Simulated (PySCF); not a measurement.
# CH2AsNO (SMILES C1=N[AsH]O1), step by step, part 3 of 4

PySCF 2.14.0.

**4. A single-point energy at CCSD(T)/def2-SVP (run 3)**

The input, input.py:

```python
from pyscf import gto, scf, cc

mol = gto.M(
    atom=[
    ('C', (0.358039, -0.325767, -0.747702)),
    ('N', (0.196857, 0.919758, -0.620497)),
    ('As', (-1.057947, 0.566895, 0.758603)),
    ('O', (-0.332880, -1.073066, 0.103031)),
    ('H', (0.987917, -0.822826, -1.472971)),
    ('H', (-0.109985, 0.671006, 1.933436)),
],
    max_memory=1860,
    basis='def2-svp',
    verbose=4,
)

mf = scf.RHF(mol)
mf.kernel()

mycc = cc.CCSD(mf, frozen=12)
mycc.kernel()
e_t = mycc.ccsd_t()
e_final = mycc.e_tot + e_t
print(f'total energy: {e_final:.8f} hartree')
mf.analyze()
```

Command:

```
$ OMP_NUM_THREADS=1 python input.py
```

Standard output:

```text
PySCF version 2.14.0

[INPUT] num. atoms = 6
[INPUT] num. electrons = 56
[INPUT] charge = 0
[INPUT] spin (= nelec alpha-beta = 2S) = 0
[INPUT] symmetry False subgroup None
[INPUT] Mole.unit = angstrom
[INPUT] Symbol           X                Y                Z      unit          X                Y                Z       unit  Magmom
[INPUT]  1 C      0.358039000000  -0.325767000000  -0.747702000000 AA    0.676595651913  -0.615610410421  -1.412952002790 Bohr   0.0
[INPUT]  2 N      0.196857000000   0.919758000000  -0.620497000000 AA    0.372005815704   1.738090720878  -1.172569391114 Bohr   0.0
[INPUT]  3 As    -1.057947000000   0.566895000000   0.758603000000 AA   -1.999230084305   1.071276291385   1.433551907273 Bohr   0.0
[INPUT]  4 O     -0.332880000000  -1.073066000000   0.103031000000 AA   -0.629052032345  -2.027800853583   0.194700372340 Bohr   0.0
[INPUT]  5 H      0.987917000000  -0.822826000000  -1.472971000000 AA    1.866892563802  -1.554915788171  -2.783511779427 Bohr   0.0
[INPUT]  6 H     -0.109985000000   0.671006000000   1.933436000000 AA   -0.207841527810   1.268017567940   3.653664519375 Bohr   0.0

nuclear repulsion = 262.300403371374
number of shells = 36
number of NR pGTOs = 160
number of NR cGTOs = 84
basis = def2-svp
ecp = {}

******** <class 'pyscf.scf.hf.RHF'> ********
method = RHF
initial guess = minao
damping factor = 0
level_shift factor = 0
DIIS = <class 'pyscf.scf.diis.CDIIS'>
diis_start_cycle = 1
diis_space = 8
diis_damp = 0
SCF conv_tol = 1e-09
SCF conv_tol_grad = None
SCF max_cycles = 50
direct_scf = True
direct_scf_tol = 1e-13
Set gradient conv threshold to 3.16228e-05
Initial guess from minao.
init E= -2402.045258565
  HOMO = -0.27350298530714  LUMO = -0.0404142419387394  gap/eV = 6.34267
cycle= 1 E= -2401.98020871618  delta_E= 0.065  |g|= 0.629  |ddm|= 2.76
  HOMO = -0.378045982118172  LUMO = 0.0393071332786614  gap/eV = 11.35676
cycle= 2 E= -2402.04975765475  delta_E= -0.0695  |g|= 0.371  |ddm|=  0.8
  HOMO = -0.396337632834816  LUMO = 0.053464700876714  gap/eV = 12.23974
cycle= 3 E= -2402.07536680585  delta_E= -0.0256  |g|= 0.0556  |ddm|= 0.308
  HOMO = -0.391174101726427  LUMO = 0.0649580127130167  gap/eV = 12.41199
cycle= 4 E= -2402.07644438535  delta_E= -0.00108  |g|= 0.0186  |ddm|= 0.0935
  HOMO = -0.392113791348307  LUMO = 0.0642877977949525  gap/eV = 12.41932
cycle= 5 E= -2402.07657821883  delta_E= -0.000134  |g|= 0.00895  |ddm|= 0.0323
  HOMO = -0.393070035387781  LUMO = 0.0638523317942328  gap/eV = 12.43349
cycle= 6 E= -2402.07660489011  delta_E= -2.67e-05  |g|= 0.00256  |ddm|= 0.0125
  HOMO = -0.392931933481661  LUMO = 0.0638594531560863  gap/eV = 12.42993
cycle= 7 E= -2402.07661175089  delta_E= -6.86e-06  |g|= 0.00122  |ddm|= 0.00754
  HOMO = -0.393034888795209  LUMO = 0.0639243216215086  gap/eV = 12.43449
cycle= 8 E= -2402.07661304585  delta_E= -1.29e-06  |g|= 0.000455  |ddm|= 0.00309
  HOMO = -0.393041895066386  LUMO = 0.063895133297462  gap/eV = 12.43389
cycle= 9 E= -2402.07661328171  delta_E= -2.36e-07  |g|= 0.000168  |ddm|= 0.00134
  HOMO = -0.393044025324907  LUMO = 0.063898888891492  gap/eV = 12.43405
cycle= 10 E= -2402.07661332062  delta_E= -3.89e-08  |g|= 6.45e-05  |ddm|= 0.000643
  HOMO = -0.393048812484116  LUMO = 0.063894409472665  gap/eV = 12.43406
cycle= 11 E= -2402.07661332401  delta_E= -3.38e-09  |g|= 2.52e-05  |ddm|= 0.000185
  HOMO = -0.393049131265371  LUMO = 0.0638944104977082  gap/eV = 12.43407
cycle= 12 E= -2402.07661332444  delta_E= -4.35e-10  |g|= 6.31e-06  |ddm|= 7.3e-05
  HOMO = -0.393049114395497  LUMO = 0.0638943640524676  gap/eV = 12.43407
Extra cycle  E= -2402.07661332447  delta_E= -2.68e-11  |g|= 2.95e-06  |ddm|= 1.25e-05
converged SCF energy = -2402.07661332447

******** <class 'pyscf.cc.ccsd.CCSD'> ********
CC2 = 0
CCSD nocc = 16, nmo = 72
frozen orbitals 12
max_cycle = 50
direct = 0
conv_tol = 1e-07
conv_tol_normt = 1e-05
diis_space = 6
diis_start_cycle = 0
diis_start_energy_diff = 1e+09
Init t2, MP2 energy = -2402.77494533839  E_corr(MP2) -0.698332013920153
Init E_corr(CCSD) = -0.698332013924387
cycle = 1  E_corr(CCSD) = -0.684204277813027  dE = 0.0141277361  norm(t1,t2) = 0.0817244
cycle = 2  E_corr(CCSD) = -0.70876945544972  dE = -0.0245651776  norm(t1,t2) = 0.0278766
cycle = 3  E_corr(CCSD) = -0.708263088972114  dE = 0.000506366478  norm(t1,t2) = 0.0159828
cycle = 4  E_corr(CCSD) = -0.711710122016772  dE = -0.00344703304  norm(t1,t2) = 0.00701965
cycle = 5  E_corr(CCSD) = -0.712040365669743  dE = -0.000330243653  norm(t1,t2) = 0.00203566
cycle = 6  E_corr(CCSD) = -0.711789060293954  dE = 0.000251305376  norm(t1,t2) = 0.000877957
cycle = 7  E_corr(CCSD) = -0.711756000083271  dE = 3.30602107e-05  norm(t1,t2) = 0.000331408
cycle = 8  E_corr(CCSD) = -0.711792106343951  dE = -3.61062607e-05  norm(t1,t2) = 0.000154162
cycle = 9  E_corr(CCSD) = -0.711788157369539  dE = 3.94897441e-06  norm(t1,t2) = 9.67776e-05
cycle = 10  E_corr(CCSD) = -0.711785596442775  dE = 2.56092676e-06  norm(t1,t2) = 3.25427e-05
cycle = 11  E_corr(CCSD) = -0.711785194688537  dE = 4.01754238e-07  norm(t1,t2) = 1.70448e-05
cycle = 12  E_corr(CCSD) = -0.71178419573278  dE = 9.98955758e-07  norm(t1,t2) = 5.27712e-06
cycle = 13  E_corr(CCSD) = -0.711784185234996  dE = 1.04977835e-08  norm(t1,t2) = 2.4075e-06
CCSD converged
E(CCSD) = -2402.788397509703  E_corr = -0.7117841852349962
CCSD(T) correction = -0.0259567688042997
total energy: -2402.81435428 hartree
**** SCF Summaries ****
Total Energy =                       -2402.076613324468326
Nuclear Repulsion Energy =             262.300403371373761
One-electron Energy =                -3865.334212827086503
Two-electron Energy =                 1200.957196131244245
Two-electron Coulomb Energy =         1303.191130144619137
DFT Exchange-Correlation Energy =     -102.233934013374892
HOMO-LUMO gap [eV] =                    12.434065381369116
**** MO energy ****
MO #1   energy= -432.60417889972   occ= 2
MO #2   energy= -56.3493904641476  occ= 2
MO #3   energy= -50.2093873032093  occ= 2
MO #4   energy= -50.2081972619103  occ= 2
MO #5   energy= -50.2075175658572  occ= 2
MO #6   energy= -20.5792157191     occ= 2
MO #7   energy= -15.5495646129268  occ= 2
MO #8   energy= -11.3469762312105  occ= 2
MO #9   energy= -8.08757650383611  occ= 2
MO #10  energy= -5.94644314170143  occ= 2
MO #11  energy= -5.94295615605571  occ= 2
MO #12  energy= -5.93875419128916  occ= 2
MO #13  energy= -2.18134566720515  occ= 2
MO #14  energy= -2.17873426443722  occ= 2
MO #15  energy= -2.1741734284143   occ= 2
MO #16  energy= -2.17164379637574  occ= 2
MO #17  energy= -2.16804450042541  occ= 2
MO #18  energy= -1.4138486841596   occ= 2
MO #19  energy= -1.16753244398907  occ= 2
MO #20  energy= -0.879592167265307 occ= 2
MO #21  energy= -0.724117235709669 occ= 2
MO #22  energy= -0.684333764994395 occ= 2
MO #23  energy= -0.626053137654761 occ= 2
MO #24  energy= -0.614988180767662 occ= 2
MO #25  energy= -0.508079671539909 occ= 2
MO #26  energy= -0.439981526663049 occ= 2
MO #27  energy= -0.414244244139121 occ= 2
MO #28  energy= -0.393049114395497 occ= 2
MO #29  energy= 0.0638943640524676 occ= 0
MO #30  energy= 0.126767799922735  occ= 0
MO #31  energy= 0.18916250486054   occ= 0
MO #32  energy= 0.208684133630515  occ= 0
MO #33  energy= 0.229038903132109  occ= 0
MO #34  energy= 0.355224142133437  occ= 0
MO #35  energy= 0.418601881516315  occ= 0
MO #36  energy= 0.446182772397596  occ= 0
MO #37  energy= 0.503809779195273  occ= 0
MO #38  energy= 0.556276916829932  occ= 0
MO #39  energy= 0.588742707797164  occ= 0
MO #40  energy= 0.595703667346106  occ= 0
MO #41  energy= 0.599035792109536  occ= 0
MO #42  energy= 0.689623065657178  occ= 0
MO #43  energy= 0.722585686893626  occ= 0
MO #44  energy= 0.73306367471938   occ= 0
MO #45  energy= 0.758263369224514  occ= 0
MO #46  energy= 0.846045773363644  occ= 0
MO #47  energy= 0.881032621014547  occ= 0
MO #48  energy= 0.90183305483269   occ= 0
MO #49  energy= 0.979925716596739  occ= 0
MO #50  energy= 1.07521683168054   occ= 0
MO #51  energy= 1.10291775823279   occ= 0
MO #52  energy= 1.12829936322965   occ= 0
MO #53  energy= 1.26384502183829   occ= 0
MO #54  energy= 1.29082509327114   occ= 0
MO #55  energy= 1.32264453535693   occ= 0
MO #56  energy= 1.36597671189455   occ= 0
MO #57  energy= 1.53479171892782   occ= 0
MO #58  energy= 1.56316608659291   occ= 0
MO #59  energy= 1.70129572044599   occ= 0
MO #60  energy= 1.77845937897992   occ= 0
MO #61  energy= 1.8534470368286    occ= 0
MO #62  energy= 1.90825918948007   occ= 0
MO #63  energy= 1.92765281258366   occ= 0
MO #64  energy= 2.06510036138525   occ= 0
MO #65  energy= 2.2032809902397    occ= 0
MO #66  energy= 2.28324316871837   occ= 0
MO #67  energy= 2.3244209375189    occ= 0
MO #68  energy= 2.57705583422924   occ= 0
MO #69  energy= 2.59863128739831   occ= 0
MO #70  energy= 2.79057443945572   occ= 0
MO #71  energy= 2.89291787256547   occ= 0
MO #72  energy= 2.93553269672253   occ= 0
MO #73  energy= 3.09350481167318   occ= 0
MO #74  energy= 3.11809982453156   occ= 0
MO #75  energy= 3.16941869206771   occ= 0
MO #76  energy= 3.20297613786816   occ= 0
MO #77  energy= 3.22426400772493   occ= 0
MO #78  energy= 3.29432016954336   occ= 0
MO #79  energy= 3.31266191382951   occ= 0
MO #80  energy= 3.36775737316561   occ= 0
MO #81  energy= 3.40166093201423   occ= 0
MO #82  energy= 3.5595046957315    occ= 0
MO #83  energy= 3.75939499916207   occ= 0
MO #84  energy= 3.8700424746916    occ= 0
 ** Mulliken pop on meta-lowdin orthogonal AOs  **
 ** Mulliken pop  **
pop of  0 C 1s            1.99996
pop of  0 C 2s            0.91950
pop of  0 C 3s            0.00963
pop of  0 C 2px           0.87378
pop of  0 C 2py           0.91331
pop of  0 C 2pz           0.89455
pop of  0 C 3px           0.00441
pop of  0 C 3py           0.02369
pop of  0 C 3pz           0.00696
pop of  0 C 3dxy          0.00627
pop of  0 C 3dyz          0.00661
pop of  0 C 3dz^2         0.00307
pop of  0 C 3dxz          0.00355
pop of  0 C 3dx2-y2       0.00347
pop of  1 N 1s            1.99997
pop of  1 N 2s            1.50352
pop of  1 N 3s            0.01008
pop of  1 N 2px           1.26576
pop of  1 N 2py           1.44276
pop of  1 N 2pz           1.30872
pop of  1 N 3px           0.00738
pop of  1 N 3py           0.00493
pop of  1 N 3pz           0.00821
pop of  1 N 3dxy          0.00283
pop of  1 N 3dyz          0.00257
pop of  1 N 3dz^2         0.00177
pop of  1 N 3dxz          0.00194
pop of  1 N 3dx2-y2       0.00433
pop of  2 As 1s           2.00000
pop of  2 As 2s           1.99998
pop of  2 As 3s           1.99967
pop of  2 As 4s           1.63013
pop of  2 As 5s           0.00662
pop of  2 As 2px          1.99999
pop of  2 As 2py          1.99999
pop of  2 As 2pz          1.99999
pop of  2 As 3px          1.99996
pop of  2 As 3py          1.99990
pop of  2 As 3pz          1.99994
pop of  2 As 4px          1.29606
pop of  2 As 4py          0.42940
pop of  2 As 4pz          0.76918
pop of  2 As 5px          0.00633
pop of  2 As 5py          0.00990
pop of  2 As 5pz          0.01658
pop of  2 As 3dxy         1.99995
pop of  2 As 3dyz         1.99994
pop of  2 As 3dz^2        1.99994
pop of  2 As 3dxz         1.99986
pop of  2 As 3dx2-y2      1.99993
pop of  2 As 4dxy         0.00642
pop of  2 As 4dyz         0.00523
pop of  2 As 4dz^2        0.00782
pop of  2 As 4dxz         0.01325
pop of  2 As 4dx2-y2      0.00693
pop of  2 As 5dxy         0.00034
pop of  2 As 5dyz         0.00029
pop of  2 As 5dz^2        0.00038
pop of  2 As 5dxz         0.00117
pop of  2 As 5dx2-y2      0.00047
pop of  3 O 1s            1.99997
pop of  3 O 2s            1.67753
pop of  3 O 3s            0.00464
pop of  3 O 2px           1.63496
pop of  3 O 2py           1.69109
pop of  3 O 2pz           1.58704
pop of  3 O 3px           0.00384
pop of  3 O 3py           0.00432
pop of  3 O 3pz           0.00375
pop of  3 O 3dxy          0.00241
pop of  3 O 3dyz          0.00279
pop of  3 O 3dz^2         0.00091
pop of  3 O 3dxz          0.00102
pop of  3 O 3dx2-y2       0.00169
pop of  4 H 1s            0.87414
pop of  4 H 2s            0.01460
pop of  4 H 2px           0.00097
pop of  4 H 2py           0.00089
pop of  4 H 2pz           0.00130
pop of  5 H 1s            1.04210
pop of  5 H 2s            0.00504
pop of  5 H 2px           0.00274
pop of  5 H 2py           0.00015
pop of  5 H 2pz           0.00304
 ** Mulliken atomic charges  **
charge of    0C =      0.33125
charge of    1N =     -0.56477
charge of    2As =      0.79445
charge of    3O =     -0.61596
charge of    4H =      0.10810
charge of    5H =     -0.05308
Dipole moment(X, Y, Z, Debye): -0.63727,  0.02422,  1.33553
```

Run time: 37 s. Hardware: 1 thread of Arm Neoverse V1, shared host; peak memory 0.37 GiB.

(Continued in part 4 of 4.)
